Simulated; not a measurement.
# BeZn3Te4: properties of a relaxed candidate

Aim: for this structure of BeZn3Te4, get the carriers' masses.

Computed with an electronic-structure code (DFT PBE, scalar-relativistic, plane waves, PAW, unless a step's input says otherwise).

1 further run of the same task is left out (it didn't finish). Runs told in other sessions of the task aren't counted.

## (1) Starting point

It takes space group P-43m (No. 215, cubic). Conventional cell: a = 6.048 Å, b = 6.048 Å, c = 6.048 Å, α = 90.00°, β = 90.00°, γ = 90.00°. Around Be (site symmetry -43m) lie 4 Te at 2.49 Å. Zn (site symmetry -42m) is surrounded by 4 Te at 2.66 Å. Te (site symmetry 3m) has 1 Be at 2.49 Å and 3 Zn at 2.66 Å in its first shell of neighbours.

Structure file:

```
Be Zn Te
1.0
     6.04827    0.00000    0.00000
     0.00000    6.04827    0.00000
     0.00000    0.00000    6.04827
Be Zn Te
1 3 4
Cartesian
  3.0241 3.0241 3.0241
  0.0000 0.0000 3.0241
  0.0000 3.0241 0.0000
  3.0241 0.0000 0.0000
  1.5865 1.5865 1.5865
  1.5865 4.4618 4.4618
  4.4618 1.5865 4.4618
  4.4618 4.4618 1.5865
```

The cell was relaxed beforehand at this level, from a generated guess; it is a trial structure. At a tolerance of 0.02 Å it has space group P-43m (No. 215); it has 27.66 Å³/atom, an uncorrected energy of -0.43 eV/atom over the elements and, on its mesh, gap 1.62 eV.

## (2) Band edges anywhere in the zone

Input file input.yaml:

```yaml
crystal:
  lattice:
    - [6.048272, 0.0, 0.0]
    - [0.0, 6.048272, 0.0]
    - [0.0, 0.0, 6.048272]
  atoms:
    - { symbol: Be, position: [0.5, 0.5, 0.5] }
    - { symbol: Zn, position: [0.0, 0.0, 0.5] }
    - { symbol: Zn, position: [0.0, 0.5, 0.0] }
    - { symbol: Zn, position: [0.5, 0.0, 0.0] }
    - { symbol: Te, position: [0.262304, 0.262304, 0.262304] }
    - { symbol: Te, position: [0.262304, 0.737696, 0.737696] }
    - { symbol: Te, position: [0.737696, 0.262304, 0.737696] }
    - { symbol: Te, position: [0.737696, 0.737696, 0.262304] }
basis:
  ecutwfc: 420
kpoints:
  mp_grid: { grid: [6, 6, 6] }
  band_path: { path: [VBM, CBM], npoints: 2 }
hamiltonian:
  xc: pbe
scf:
  occupations: { method: gaussian, width: 0.02 }
output:
  forces: false
  stress: false
  eigenvalues: true
checkpoint:
  read: start.run
  write: ck
  compress: false
  write_wavefunctions: false
  write_every: 100000
```

Command:

```
$ dft run input.yaml --threads 4 --pin off --max-ram 8192MiB --backend cpu --events-out ev --progress --plain --runs-dir out
```

Log (excerpt; [...] marks lines left out):

```text
[...]
SCF converged after 3 iterations
Free energy (F): -37973.107214 eV
[...]
E sigma→0 (E₀):  -37973.107214 eV
Fermi energy:    7.506949 eV
[...]
--- Band table (eV; the first three rows and the last of 20) ---
[...]
```

It took 14 s on 4 threads of Intel Xeon 6975P-C (Granite Rapids), shared host; peak memory 0.77 GiB.

start.run is the saved state of the run that this one goes on from.

## (3) Levels beside the edges

Edit input.yaml of step 2 so:

```diff
@@ -18,3 +18,2 @@
   mp_grid: { grid: [6, 6, 6] }
-  band_path: { path: [VBM, CBM], npoints: 2 }
 hamiltonian:
@@ -27,2 +26,35 @@
   eigenvalues: true
+  eigenstates:
+    kpoints:
+      - [0.0, 0.0, 0.0]
+      - [0.019252248, 0.0, 0.0]
+      - [-0.019252248, 0.0, 0.0]
+      - [0.0, 0.019252248, 0.0]
+      - [0.0, -0.019252248, 0.0]
+      - [0.0, 0.0, 0.019252248]
+      - [0.0, 0.0, -0.019252248]
+      - [0.013613395, 0.013613395, 0.0]
+      - [-0.013613395, -0.013613395, 0.0]
+      - [0.013613395, 0.0, 0.013613395]
+      - [-0.013613395, 0.0, -0.013613395]
+      - [0.0, 0.013613395, 0.013613395]
+      - [0.0, -0.013613395, -0.013613395]
+      - [0.01111529, 0.01111529, 0.01111529]
+      - [-0.01111529, -0.01111529, -0.01111529]
+      - [0.0, 0.0, 0.0]
+      - [0.019252248, 0.0, 0.0]
+      - [-0.019252248, 0.0, 0.0]
+      - [0.0, 0.019252248, 0.0]
+      - [0.0, -0.019252248, 0.0]
+      - [0.0, 0.0, 0.019252248]
+      - [0.0, 0.0, -0.019252248]
+      - [0.013613395, 0.013613395, 0.0]
+      - [-0.013613395, -0.013613395, 0.0]
+      - [0.013613395, 0.0, 0.013613395]
+      - [-0.013613395, 0.0, -0.013613395]
+      - [0.0, 0.013613395, 0.013613395]
+      - [0.0, -0.013613395, -0.013613395]
+      - [0.01111529, 0.01111529, 0.01111529]
+      - [-0.01111529, -0.01111529, -0.01111529]
+    e_range: [-3.11688, 3.11688]
 checkpoint:
```

Command:

```
$ dft run input.yaml --threads 4 --pin off --max-ram 8192MiB --backend cpu --events-out ev --progress --plain --runs-dir out
```

Log:

```text
Warning: checkpoint.read: basis.xc_grid differs: saved 2, current 1 (points along each axis for each point of the dense box; where the key is left out runs that use forces, runs that use the stress, dielectric runs by a finite field, finite-displacement phonons, runs of phonons.displacement_patterns under a GGA or a meta-GGA, phonons by method: dfpt, dielectric runs by the response, runs on support functions, runs on PAW files under a meta-GGA or a hybrid on one, runs at kind: all_electron or under a hybrid on a GGA, runs under a text's formulas of a gradient, and runs on PAW files that evaluate rPW86 or Becke's exchange or LYP's correlation can take a finer level, which can go by the root key accuracy; a number is taken as typed: the saved number, typed, holds this deck to the state's level, where the deck is accepted there); the SCF iterates at this deck's level from the saved density; a trajectory continued from that state goes on on another energy surface; basis.xc_grid: 2, typed and accepted, keeps it on the saved one
Warning: RAYON_NUM_THREADS=4 ignored (pool sized by the plan → 4); use --threads N
Engine: dft, x86_64-unknown-linux-gnu
Pseudopotentials: kind: paw
Pseudopotential: Be, paw, valence charge 2, recommended cutoff 420 eV (normal), Be.paw
Pseudopotential: Zn, paw, valence charge 12, recommended cutoff 420 eV (normal), Zn.paw
Pseudopotential: Te, paw, valence charge 16, recommended cutoff 420 eV (normal), Te.paw
Functional definition: PBE
  parameter kappa = 0.804
  parameter beta = 0.06672455060314922
  exchange = pbe_x(kappa = kappa, mu = beta*pi^2/3)
  correlation = pbe_c(beta = beta)
Crystal: 8 atoms, lattice volume = 221.255 Å³
Basis set: ecut = 420 eV, 4385 PW (Γ)
Bands: 62, of which v1, the nominal top of the filled ones, is band 51 counted from 1 (50 counted from 0)
Symmetry: 24 space group operations
Space group: P-43m (ITA 215), of the structure as read, at distance tolerance 6.0e-5 Å
k-points: 20 of 216 (time reversal used)
Non-local potential: Be, projectors of the file, l = 0: 2, l = 1: 2, l = 2: 1
Non-local potential: Zn, projectors of the file, l = 0: 2, l = 1: 2, l = 2: 3, l = 3: 1
Non-local potential: Te, projectors of the file, l = 0: 2, l = 1: 2, l = 2: 2, l = 3: 2
PAW form: soft (Blöchl's): semilocal exchange-correlation on the pseudo side does not see the compensation charge
PAW one-centre angular grid: Be, 110 points (default); XC on 64 Gauss nodes
PAW one-centre angular grid: Zn, 590 points (default); XC on 64 Gauss nodes
PAW one-centre angular grid: Te, 590 points (default); XC on 64 Gauss nodes
Initial density: read from a saved state, or passed on in memory by an earlier SCF of this step, an earlier step, the calling program or the single point that the run made first
Initial wavefunctions: pseudopotential atomic-orbital guess
Functional: x = pbe(κ = 0.804, μ = 0.2195149727645171), c = pbe(β = 0.06672455060314922)
iter 1 solved again at ethr=3.81e-6 eV; its pass at ethr=3.10e-3 eV (dr2=3.88e-3 eV) is discarded
SCF iter   1: F=—  HF=-37973.107258 eV  |F-HF|=—  |Δ(HF+E_count)|=         —  Δρ=5.65e-6  dr2=5.36e-8  ethr=3.81e-6  ⟨swp⟩=3.0  Hψ=8495  notcnv=0
eigensolver tolerance schedule: the retry pair's looser diagonalisation over-reported the residual by 72532.69 of it (diagonalisation noise at an unbounded share of the residual, at the tolerance the schedule requests for it); recorded, not acted on — ethr = c·dr2/N_el stays at c = 1.0e-1
preconditioner: auto → Resta (q_TF=auto, 2.398 Å⁻¹)  ε∞=5.0  [insulator: Δε(μ)=1.617 eV  Ē_g=9.842 eV  σ=0.020 eV  W_gap=1.00  n_scr=56 (ndim 8)  ℏωp=19.7 eV  f_vac=0.078  D(μ)=0.00/eV (n_scr^D=0)  ε∞_Penn≈5.0]
SCF iter   2: F=—  HF=-37973.107214 eV  |F-HF|=—  |Δ(HF+E_count)|=   4.47e-5  Δρ=4.09e-6  dr2=2.95e-8  ethr=5.25e-11  ⟨swp⟩=7.9  Hψ=5244  notcnv=0
SCF iter   3: F=-37973.107214 eV  HF=-37973.107214 eV  |F-HF|=1.00e-8  |Δ(HF+E_count)|=  5.89e-10  Δρ=2.55e-6  dr2=1.33e-8  ethr=2.89e-11  ⟨swp⟩=1.0  Hψ=2860  notcnv=0
SCF 1 converged in 3 iterations: F = -37973.107214 eV  dr2 = 1.33e-8
NSCF: frozen V_eff on 30 k-points
SCF converged after 3 iterations
Free energy (F): -37973.107214 eV
Harris-Foulkes:  -37973.107214 eV  (|F-HF|=1.00e-8)
Internal energy: -37973.107214 eV  (E = F + TS)
E sigma→0 (E₀):  -37973.107214 eV
Fermi energy:    7.506949 eV
--- Per-component energies (eV) ---
  E_band       = -1107.724708
  E_kinetic    = 1131.909363
  E_local      = -11568.279440  (includes V_loc(G=0)·N_el)
  E_nonlocal   = 605.349023
  E_hartree    = 6013.974153
  E_xc         = -925.849449
  E_vxc        = -589.811460  (∫ρ·V_xc dr)
  E_paw        = -24194.111824  (= ΣΔE_a)
  E_vpaw       = -2714.844532  (= ΣTr[D̂ρ^β])
  E_aug_tail   = -0.001892  (compensation charges beyond the density's cutoff)
  E_ewald      = -9036.097147
  E_smearing   = -0.000000  (= −TS)
  E_closure    = 0.000000  (closes the sum)
  Σ components = -37973.107214   (vs F -37973.107214, Δ=0.00e0)
--- Band table (eV; the first three rows and the last of 20) ---
  k-point 0: bands = ["-29.4493", "-29.4493", "-29.4481", "-29.4481", "-29.4481", "-29.4475", "-29.4460", "-29.4460", "-29.4460", "-29.4444", "-29.4444", "-29.4444", "-29.4397", "-29.4397", "-29.4397", "-29.4391", "-29.4391", "-29.4379", "-29.4379", "-29.4379", "-5.0070", "-3.7554", "-3.7554", "-3.7554", "-0.0398", "-0.0398", "-0.0398", "0.0004", "0.0251", "0.0251", "0.0708", "0.0708", "0.0708", "0.1397", "0.1397", "0.1665", "0.2390", "0.2390", "0.2390", "1.8353", "1.8353", "1.9075", "4.3881", "4.3881", "4.3881", "4.6663", "4.6663", "4.6663", "6.6984", "6.6984", "6.6984", "8.3153", "8.7355", "8.7355", "9.1055", "9.1055", "9.1055", "9.8211", "10.9931", "10.9931", "10.9931", "14.2133"]
  k-point 1: bands = ["-29.4492", "-29.4491", "-29.4482", "-29.4480", "-29.4480", "-29.4474", "-29.4462", "-29.4461", "-29.4461", "-29.4446", "-29.4445", "-29.4445", "-29.4397", "-29.4396", "-29.4396", "-29.4391", "-29.4390", "-29.4380", "-29.4380", "-29.4380", "-4.9414", "-3.8623", "-3.7535", "-3.7535", "-0.0488", "-0.0365", "-0.0365", "0.0089", "0.0238", "0.0301", "0.0604", "0.0604", "0.0766", "0.1337", "0.1394", "0.1629", "0.1994", "0.2523", "0.2523", "1.8888", "1.9078", "2.1431", "4.2469", "4.3218", "4.3218", "4.4259", "4.7088", "4.7088", "6.0026", "6.4952", "6.4952", "8.8620", "8.9683", "9.1984", "9.2704", "9.4685", "9.4685", "10.1621", "10.7291", "11.3430", "11.3430", "14.5390"]
  k-point 2: bands = ["-29.4490", "-29.4485", "-29.4483", "-29.4477", "-29.4477", "-29.4470", "-29.4468", "-29.4463", "-29.4463", "-29.4451", "-29.4446", "-29.4446", "-29.4396", "-29.4394", "-29.4394", "-29.4392", "-29.4389", "-29.4382", "-29.4382", "-29.4381", "-4.7548", "-4.1282", "-3.7496", "-3.7496", "-0.0569", "-0.0266", "-0.0266", "-0.0225", "0.0371", "0.0380", "0.0380", "0.0546", "0.0951", "0.1232", "0.1369", "0.1536", "0.1542", "0.2781", "0.2781", "1.9810", "2.0182", "2.8217", "3.9826", "3.9885", "4.1342", "4.1342", "4.9172", "4.9589", "4.9589", "6.0204", "6.0204", "9.0930", "9.5236", "9.9495", "10.2944", "10.3591", "10.4582", "10.4582", "11.0716", "12.1773", "12.1773", "13.6360"]
  k-point 19: bands = ["-29.4479", "-29.4479", "-29.4479", "-29.4474", "-29.4474", "-29.4472", "-29.4472", "-29.4472", "-29.4463", "-29.4454", "-29.4454", "-29.4454", "-29.4389", "-29.4389", "-29.4389", "-29.4389", "-29.4389", "-29.4386", "-29.4386", "-29.4386", "-4.1262", "-4.0743", "-4.0743", "-4.0743", "-0.0186", "-0.0186", "-0.0186", "-0.0147", "-0.0147", "0.0841", "0.0841", "0.0841", "0.1485", "0.1485", "0.1485", "0.1952", "0.1952", "0.1952", "0.2877", "1.5839", "1.5839", "1.5839", "1.9190", "5.5058", "5.5058", "5.5058", "5.9452", "5.9452", "5.9452", "6.0300", "6.0300", "8.4884", "8.4884", "8.4884", "9.2114", "11.4159", "11.4159", "11.4159", "11.6171", "11.6171", "12.0143", "12.0143"]
```

It took 9.4 s on 4 threads of Intel Xeon 6975P-C (Granite Rapids), shared host; peak memory 0.83 GiB.

The search puts the valence top at k = (0.000, 0.000, 0.000) and the conduction bottom at (0.000, 0.000, 0.000), 1.62 eV apart.

Curvature masses (electron masses; step 0.02 1/Å; n/a where the band is flat or the point is no extremum):

```tsv
carrier	band	x	y	z	[110]	[101]	[011]	[111]
hole	51	0.53	0.53	0.53	3.75	3.75	3.75	1.24
hole	50	0.53	0.53	0.53	0.53	0.53	0.53	1.24
hole	49	0.11	0.11	0.11	0.10	0.10	0.10	0.09
electron	52	0.12	0.12	0.12	0.12	0.12	0.12	0.12
```

Spin-orbit coupling is left out. With atoms this heavy it can split or remix the bands at the edges, so these masses can change.

## (4) Outcome

```
                                     quantity                                         value
                            gap over the zone                               1.62 eV, direct
valence top, conduction bottom (fractional k)  (0.000, 0.000, 0.000), (0.000, 0.000, 0.000)
                                  hole masses  0.09 to 3.75 m0 along the directions sampled
                              electron masses  0.12 to 0.12 m0 along the directions sampled
```

In words: Electron masses come out at 0.12 and hole masses at 0.09 to 3.75 m0. These cover the sampled directions only. Spin-orbit coupling is left out, which matters for the bands of Te.
